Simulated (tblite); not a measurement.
# C4H13ClN3O2: the cost of one run

Programs: tblite 0.8.0 and PySCF 2.14.0. All values are calculated, for the isolated system unless a continuum is named. Atoms count from 0, parts from 1.

## 1. The system as given

23 atoms, charge -1, multiplicity 1; geometry: rigid parts in contact. Parts: 1 = atoms 0–10, `O=C([O-])[C@@H]1C[C@H]1Cl`, charge -1; 2 = atoms 11–14, `N`, charge 0; 3 = atoms 15–18, `N`, charge 0; 4 = atoms 19–22, `N`, charge 0.

## 2. Docking the parts with GFN2-xTB

What the job is given:

```
{"job": {"kind": "dock", "xc": "GFN2-xTB", "basis": "xTB"}, "charge": -1, "multiplicity": 1, "parts": [{"atoms": "0-10", "charge": -1, "multiplicity": 1}, {"atoms": "11-14", "charge": 0, "multiplicity": 1}, {"atoms": "15-18", "charge": 0, "multiplicity": 1}, {"atoms": "19-22", "charge": 0, "multiplicity": 1}]}
O     -1.529932    -0.483054    -1.403402
C     -1.597626    -0.401582    -0.173337
O     -2.552027    -0.614885     0.582282
C     -0.258858     0.003882     0.548319
C      0.659086     0.978550    -0.137185
C      0.984126    -0.474568    -0.108715
Cl     2.362131    -0.996292     0.861753
H     -0.314404     0.008449     1.630438
H      0.323654     1.384732    -1.081186
H      1.268096     1.647545     0.456786
H      0.901642    -1.055592    -1.016983
N      2.093934    -4.290444    -0.296867
H      1.933918    -3.851250    -1.197179
H      2.447078    -3.561693     0.315965
H      1.181711    -4.551344     0.061847
N     -2.733350    -3.632761    -1.429711
H     -2.841259    -2.639975    -1.235419
H     -1.959480    -3.699685    -2.083100
H     -2.422507    -4.052737    -0.559468
N     -4.315699    -2.212373     2.305605
H     -4.509361    -1.453180     2.951764
H     -4.231031    -1.767530     1.393284
H     -3.366802    -2.509259     2.512719
```

Level: GFN2-xTB search for minima from random contacts, gas phase.

The run is started by

```bash
> OMP_NUM_THREADS=1 python cluster_run.py task.json out
```

This one command runs all jobs of the session in turn.

Q: Estimate the wall time of this first job on 1 thread of AMD EPYC 9R14, shared host.

About 13 s.
